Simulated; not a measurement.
# C: which structure is lowest, part 3 of 4

Aim: relax 2 candidate structures of C by the same steps and rank them by energy.

DFT PBE, scalar-relativistic, plane waves, PAW. Earlier steps stand in the parts before.

## 4. Full relaxation (candidate A)

The input, input.yaml:

```yaml
crystal:
  lattice:
    - [2.8448998587, 0.0, 0.0]
    - [0.0, 2.8448998587, 0.0]
    - [0.0, 0.0, 2.8448998587]
  atoms:
    - { symbol: C, position: [0.625, 0.625, 0.625] }
    - { symbol: C, position: [0.875, 0.375, 0.125] }
    - { symbol: C, position: [0.125, 0.875, 0.375] }
    - { symbol: C, position: [0.375, 0.125, 0.875] }
basis:
  ecutwfc: 420
kpoints:
  mp_grid: { grid: [16, 16, 16] }
hamiltonian:
  xc: pbe
scf:
  occupations: { method: gaussian, width: 0.1 }
output:
  forces: true
  stress: true
  eigenvalues: true
relax:
  adjacent_minimum: "off"
  f_tol: 0.01
  max_steps: 80
  cell: { stress_tol: 0.05 }
```

Output:

```text
Warning: RAYON_NUM_THREADS=1 ignored (pool sized by the plan → 1); use --threads N
Engine: dft, x86_64-unknown-linux-gnu
Pseudopotentials: kind: paw
Pseudopotential: C, paw, valence charge 4, recommended cutoff 420 eV (normal), C.paw
Functional definition: PBE
  parameter kappa = 0.804
  parameter beta = 0.06672455060314922
  exchange = pbe_x(kappa = kappa, mu = beta*pi^2/3)
  correlation = pbe_c(beta = beta)
Crystal: 4 atoms, lattice volume = 23.025 Å³
Basis set: ecut = 420 eV, 461 PW (Γ), exchange–correlation on 40×40×40 points (8 copies of the dense FFT grid, shifted against one another)
Bands: 12, of which v1, the nominal top of the filled ones, is band 8 counted from 1 (7 counted from 0)
Symmetry: 24 space group operations
Space group: P4332 (ITA 212), of the structure as read, at distance tolerance 2.8e-5 Å
k-points: 165 of 4096 (time reversal used)
Non-local potential: C, projectors of the file, l = 0: 2, l = 1: 2, l = 2: 1
PAW form: soft (Blöchl's): semilocal exchange-correlation on the pseudo side does not see the compensation charge
PAW one-centre angular grid: C, 110 points (default); XC on 64 Gauss nodes
Initial density: superposition of atomic densities (neutral atoms: chi_scale 0, normalization atom), corrected by the library's trained network
Initial wavefunctions: pseudopotential atomic-orbital guess
Functional: x = pbe(κ = 0.804, μ = 0.2195149727645171), c = pbe(β = 0.06672455060314922)
SCF iter   1: F=—  HF=-992.551748 eV  |F-HF|=—  |Δ(HF+E_count)|=         —  Δρ=1.81e-2  dr2=2.04e-2  ethr=1.77e-3  ⟨swp⟩=4.9  Hψ=11164  notcnv=0
preconditioner: auto → none  [metal: Δε(μ)=0.048 eV  Ē_g=13.417 eV  σ=0.100 eV  W_gap=0.27  n_scr=6 (ndim 8)  ℏωp=31.0 eV  f_vac=0.000  D(μ)=0.63/eV (n_scr^D=6)  sad-step TF]
SCF iter   2: F=—  HF=-992.553396 eV  |F-HF|=—  |Δ(HF+E_count)|=   1.65e-3  Δρ=1.02e-2  dr2=6.74e-3  ethr=1.28e-4  ⟨swp⟩=1.0  Hψ=3300  notcnv=0
SCF iter   3: F=—  HF=-992.553795 eV  |F-HF|=—  |Δ(HF+E_count)|=   3.99e-4  Δρ=3.29e-4  dr2=1.14e-5  ethr=4.21e-5  ⟨swp⟩=2.0  Hψ=3289  notcnv=0
SCF iter   4: F=—  HF=-992.553739 eV  |F-HF|=—  |Δ(HF+E_count)|=   5.68e-5  Δρ=6.72e-5  dr2=6.81e-7  ethr=7.15e-8  ⟨swp⟩=2.4  Hψ=3146  notcnv=0
iter 5 did not close the SCF: its close was put off for the readings that it lacked (scf_convergence_deferred on its scf_iter line)
SCF iter   5: F=-992.553738 eV  HF=-992.553738 eV  |F-HF|=1.29e-9  |Δ(HF+E_count)|=   2.62e-7  Δρ=9.08e-6  dr2=9.19e-9  ethr=4.26e-9  ⟨swp⟩=2.8  Hψ=3290  notcnv=0
SCF iter   6: F=-992.553738 eV  HF=-992.553738 eV  |F-HF|=2.30e-11  |Δ(HF+E_count)|=  5.41e-11  Δρ=5.62e-7  dr2=1.87e-11  ethr=5.75e-11  ⟨swp⟩=1.3  Hψ=6041  notcnv=0
SCF 1 converged in 6 iterations: F = -992.553738 eV  dr2 = 1.87e-11
relax step   1: F+E_penalty+E_count = -992.55373848 eV  Δ(F+E_penalty+E_count) = +0.000e0 eV  max|allowed force component| = 1.168e-16 eV/Å  Δτ_max = 0.0000 Å  P = -0.061 GPa  Ω = 23.025 Å³  (6 SCF iters, dr2 threshold 1.00e-7 eV, accepted)
Crystal: 4 atoms, lattice volume = 23.023 Å³
Initial density: handed on by an earlier stage of this run
Initial wavefunctions: those handed on with the density
iter 1 solved again at ethr=2.27e-10 eV; its pass at ethr=3.10e-3 eV (dr2=3.63e-8 eV) is discarded
SCF iter   1: F=—  HF=-992.553822 eV  |F-HF|=—  |Δ(HF+E_count)|=         —  Δρ=1.37e-5  dr2=3.17e-8  ethr=2.27e-10  ⟨swp⟩=2.0  Hψ=14120  notcnv=0
preconditioner: auto → none  [metal: Δε(μ)=0.047 eV  Ē_g=13.411 eV  σ=0.100 eV  W_gap=0.26  n_scr=6 (ndim 8)  ℏωp=31.0 eV  f_vac=0.000  D(μ)=0.63/eV (n_scr^D=6)]
SCF iter   2: F=-992.553752 eV  HF=-992.553752 eV  |F-HF|=5.04e-10  |Δ(HF+E_count)|=   7.02e-5  Δρ=5.32e-6  dr2=4.58e-9  ethr=5.76e-11  ⟨swp⟩=3.0  Hψ=7820  notcnv=0
SCF 2 converged in 2 iterations: F = -992.553752 eV  dr2 = 4.58e-9
relax step   2: F+E_penalty+E_count = -992.55375210 eV  Δ(F+E_penalty+E_count) = -1.362e-5 eV  max|allowed force component| = 3.316e-16 eV/Å  Δτ_max = 0.0000 Å  P = -0.033 GPa  Ω = 23.023 Å³  energy of the carried Pulay correction = +1.300e-5 eV  (2 SCF iters, dr2 threshold 9.22e-9 eV, accepted)
Initial wavefunctions: pseudopotential atomic-orbital guess (no wavefunctions were taken with the density)
iter 1 solved again at ethr=1.83e-8 eV; its pass at ethr=3.10e-3 eV (dr2=2.94e-6 eV) is discarded
SCF iter   1: F=—  HF=-992.553823 eV  |F-HF|=—  |Δ(HF+E_count)|=         —  Δρ=5.36e-6  dr2=4.78e-9  ethr=1.83e-8  ⟨swp⟩=3.2  Hψ=16828  notcnv=0
SCF iter   2: F=—  HF=-992.553752 eV  |F-HF|=—  |Δ(HF+E_count)|=   7.10e-5  Δρ=2.35e-6  dr2=7.61e-10  ethr=2.99e-11  ⟨swp⟩=2.2  Hψ=3351  notcnv=0
SCF iter   3: F=-992.553752 eV  HF=-992.553752 eV  |F-HF|=5.57e-12  |Δ(HF+E_count)|=  2.44e-10  Δρ=2.56e-7  dr2=7.58e-12  ethr=1.00e-12  ⟨swp⟩=3.2  Hψ=8334  notcnv=0
SCF 3 converged in 3 iterations: F = -992.553752 eV  dr2 = 7.58e-12
relax step   3: F+E_penalty+E_count = -992.55375210 eV  Δ(F+E_penalty+E_count) = -3.809e-10 eV  max|allowed force component| = 2.917e-16 eV/Å  Δτ_max = 0.0000 Å  P = -0.034 GPa  Ω = 23.023 Å³  stress off target by 3.39e-2 GPa  SCF on the basis re-selected at this cell (its energy is not comparable with the rows above)  (3 SCF iters)
basis re-selected at this cell: Δ(F+E_penalty+E_count) = -3.809e-10 eV, ΔP = -0.000 GPa vs the last step (what re-selecting the basis moved, of the pressure what is left beyond the Pulay correction that the steps carried, after the strain that the cell walked since its last selection, with what the two solves' SCF thresholds leave and, on support functions, any second-order correction that the steps lacked; it is no measure of the basis error at this ecutwfc). This SCF's stress stands 3.39e-2 GPa from its target on what of the cell is left free (relax.cell.stress_tol is 5.00e-2 GPa) and its largest allowed force component is 2.92e-16 eV/Å (relax.f_tol is 1.00e-2 eV/Å): within both
SCF converged after 3 iterations
Free energy (F): -992.553752 eV
Harris-Foulkes:  -992.553752 eV  (|F-HF|=5.57e-12)
Internal energy: -992.550589 eV  (E = F + TS)
E sigma→0 (E₀):  -992.552171 eV
Entropy (-TS):   -0.003163 eV (-0.791 meV/atom)
Fermi energy:    14.942718 eV
--- Per-component energies (eV) ---
  E_band       = 81.888369
  E_kinetic    = 350.677527
  E_local      = -179.776943  (includes V_loc(G=0)·N_el)
  E_nonlocal   = 106.913994
  E_hartree    = 32.008322
  E_xc         = -191.209509
  E_vxc        = -237.278769  (∫ρ·V_xc dr)
  E_paw        = -393.725517  (= ΣΔE_a)
  E_vpaw       = -22.664082  (= ΣTr[D̂ρ^β])
  E_aug_tail   = 0.000020  (compensation charges beyond the density's cutoff)
  E_ewald      = -717.438483
  E_smearing   = -0.003163  (= −TS)
  E_closure    = 0.000000  (closes the sum)
  Σ components = -992.553752   (vs F -992.553752, Δ=0.00e0)
--- Forces (eV/Å), atoms counted from 1 ---
  atom   1  C      0.00000000    -0.00000000     0.00000000
  atom   2  C     -0.00000000     0.00000000     0.00000000
  atom   3  C     -0.00000000     0.00000000     0.00000000
  atom   4  C      0.00000000    -0.00000000    -0.00000000
  max |Σ_I F_I| component: 1.34e-16 eV/Å
--- Stress (GPa, compression-positive) ---
       -0.033939      -0.000000       0.000000
       -0.000000      -0.033939       0.000000
        0.000000       0.000000      -0.033939
  P = ⅓ Tr σ = -0.0339 GPa (-0.339 kbar)
--- Band table (eV; the first three rows and the last of 165) ---
  k-point 0: bands = ["-8.0830", "3.9810", "3.9810", "3.9810", "9.0054", "9.0054", "9.0054", "17.9097", "17.9097", "18.3746", "18.3746", "18.3746"]
  k-point 1: bands = ["-8.0249", "3.1564", "4.0267", "4.6109", "8.2624", "9.0312", "10.0139", "17.2402", "17.3931", "17.6483", "18.7928", "18.9534"]
  k-point 2: bands = ["-7.8507", "2.1393", "4.1628", "5.1082", "7.8358", "9.1032", "11.1065", "16.3203", "16.4527", "17.0644", "18.5164", "19.6127"]
  k-point 164: bands = ["1.1919", "1.1919", "1.1919", "1.1919", "5.1288", "5.1288", "5.1288", "5.1288", "23.7572", "23.7572", "23.7572", "23.7572"]
--- Relaxed structure (2 steps of the walk, 2 accepted, 1 SCFs on fresh bases) ---
  F+E_penalty+E_count = -992.55375210 eV   max|allowed force component| = 2.917e-16 eV/Å   (the final SCF, on the basis selected at the relaxed cell)
  cell:  # Å, volume = 23.0230 Å³
    - [2.8448138516908132, -8.827178911774831e-35, 1.2839532962581572e-34]
    - [-8.827178911774831e-35, 2.8448138516908132, 5.777789833161707e-34]
    - [1.2839532962581572e-34, 5.777789833161707e-34, 2.8448138516908132]
  atoms:
    - { symbol: C, position: [0.6249999999999999, 0.6249999999999999, 0.6249999999999999] }
    - { symbol: C, position: [0.8749999999999999, 0.37499999999999994, 0.125] }
    - { symbol: C, position: [0.125, 0.8749999999999999, 0.37499999999999994] }
    - { symbol: C, position: [0.37499999999999994, 0.125, 0.8749999999999999] }
```

It took 10 s on 1 thread of an x86-64 CPU, shared host; peak memory 0.43 GiB.

The steps of the relaxation:

| step | E - E(step 1) (eV/cell) | largest force component (eV/Å) | pressure (GPa) | volume (Å³) |
| --- | --- | --- | --- | --- |
| 1 | 0.0000 | 0.0000 | -0.06 | 23.03 |
| 2 | 0.0000 | 0.0000 | -0.03 | 23.02 |
| 3 | 0.0000 | 0.0000 | -0.03 | 23.02 |

Step 1 is the start. Step 3 repeats the geometry before it on a plane-wave basis chosen anew for that cell, so its energy need not be comparable with the rows above.

|  | before | after | change |
| --- | --- | --- | --- |
| a (Å) | 2.845 | 2.845 | 0.0 % |
| b (Å) | 2.845 | 2.845 | 0.0 % |
| c (Å) | 2.845 | 2.845 | 0.0 % |
| volume (Å³/atom) | 5.76 | 5.76 | 0.0 % |
| shortest distance (Å) | 1.742 | 1.742 | 0.0 % |
| space group (0.01 Å) | P4_332 | P4_332 | same |

The run keeps the 24 symmetry operations of the start, so it could not have lowered the symmetry.

## 5. Candidate B: O type (P6_3/mmc, No. 194)

It takes space group P6_3/mmc (No. 194, hexagonal). The conventional cell has a = 2.796 Å, b = 2.796 Å, c = 7.177 Å, α = 90.00°, β = 90.00°, γ = 120.00°. C (site symmetry 3m) is surrounded by 1 C at 1.28 Å.

```
C
1.0
     2.79566    0.00000    0.00000
    -1.39783    2.42112    0.00000
     0.00000    0.00000    7.17746
C
4
Direct
  0.33333 0.66667 0.16100
  0.66667 0.33333 0.66100
  0.33333 0.66667 0.33900
  0.66667 0.33333 0.83900
```

## 6. Quick check of gap, pressure and forces (candidate B)

The input, input.yaml:

```yaml
crystal:
  lattice:
    - [2.7956630469, 0.0, 0.0]
    - [-1.3978315234, 2.421115219, 0.0]
    - [0.0, 0.0, 7.1774649843]
  atoms:
    - { symbol: C, position: [0.3333333333, 0.6666666667, 0.161] }
    - { symbol: C, position: [0.6666666667, 0.3333333333, 0.661] }
    - { symbol: C, position: [0.3333333333, 0.6666666667, 0.339] }
    - { symbol: C, position: [0.6666666667, 0.3333333333, 0.839] }
basis:
  ecutwfc: 420
kpoints:
  mp_grid: { grid: [9, 9, 4] }
hamiltonian:
  xc: pbe
scf:
  occupations: { method: gaussian, width: 0.1 }
  lower_state_search: "off"
output:
  forces: true
  stress: true
  eigenvalues: true
```

Output, cut to the lines that bear on the results:

```text
[...]
SCF converged after 6 iterations
Free energy (F): -987.743952 eV
[...]
E sigma→0 (E₀):  -987.729429 eV
Entropy (-TS):   -0.029047 eV (-7.262 meV/atom)
Fermi energy:    1.996111 eV
[...]
--- Forces (eV/Å), atoms counted from 1 ---
  atom   1  C      0.00000000    -0.00000000    -3.15196702
  atom   2  C     -0.00000000     0.00000000    -3.15196702
  atom   3  C      0.00000000    -0.00000000     3.15196702
  atom   4  C     -0.00000000     0.00000000     3.15196702
[...]
--- Stress (GPa, compression-positive) ---
       -6.681934       0.000000       0.000000
        0.000000      -6.681934       0.000000
        0.000000       0.000000      18.021568
  P = ⅓ Tr σ = 1.5526 GPa (15.526 kbar)
--- Band table (eV; the first three rows and the last of 36) ---
  k-point 0: bands = ["-12.7988", "-12.4669", "-4.9245", "-1.8998", "-0.9962", "2.5810", "3.0062", "3.0062", "3.1838", "3.1838", "10.0929", "10.0929"]
[...]
```

It took 1.2 s on 1 thread of an x86-64 CPU, shared host; peak memory 0.37 GiB.

From the probe: pressure 1.6 GPa, largest force 3.15 eV/Å, gap on this mesh none (metal). With stress or forces this large, a rough relaxation on a coarse mesh goes ahead of the careful one.

[end of part 3 of 4]
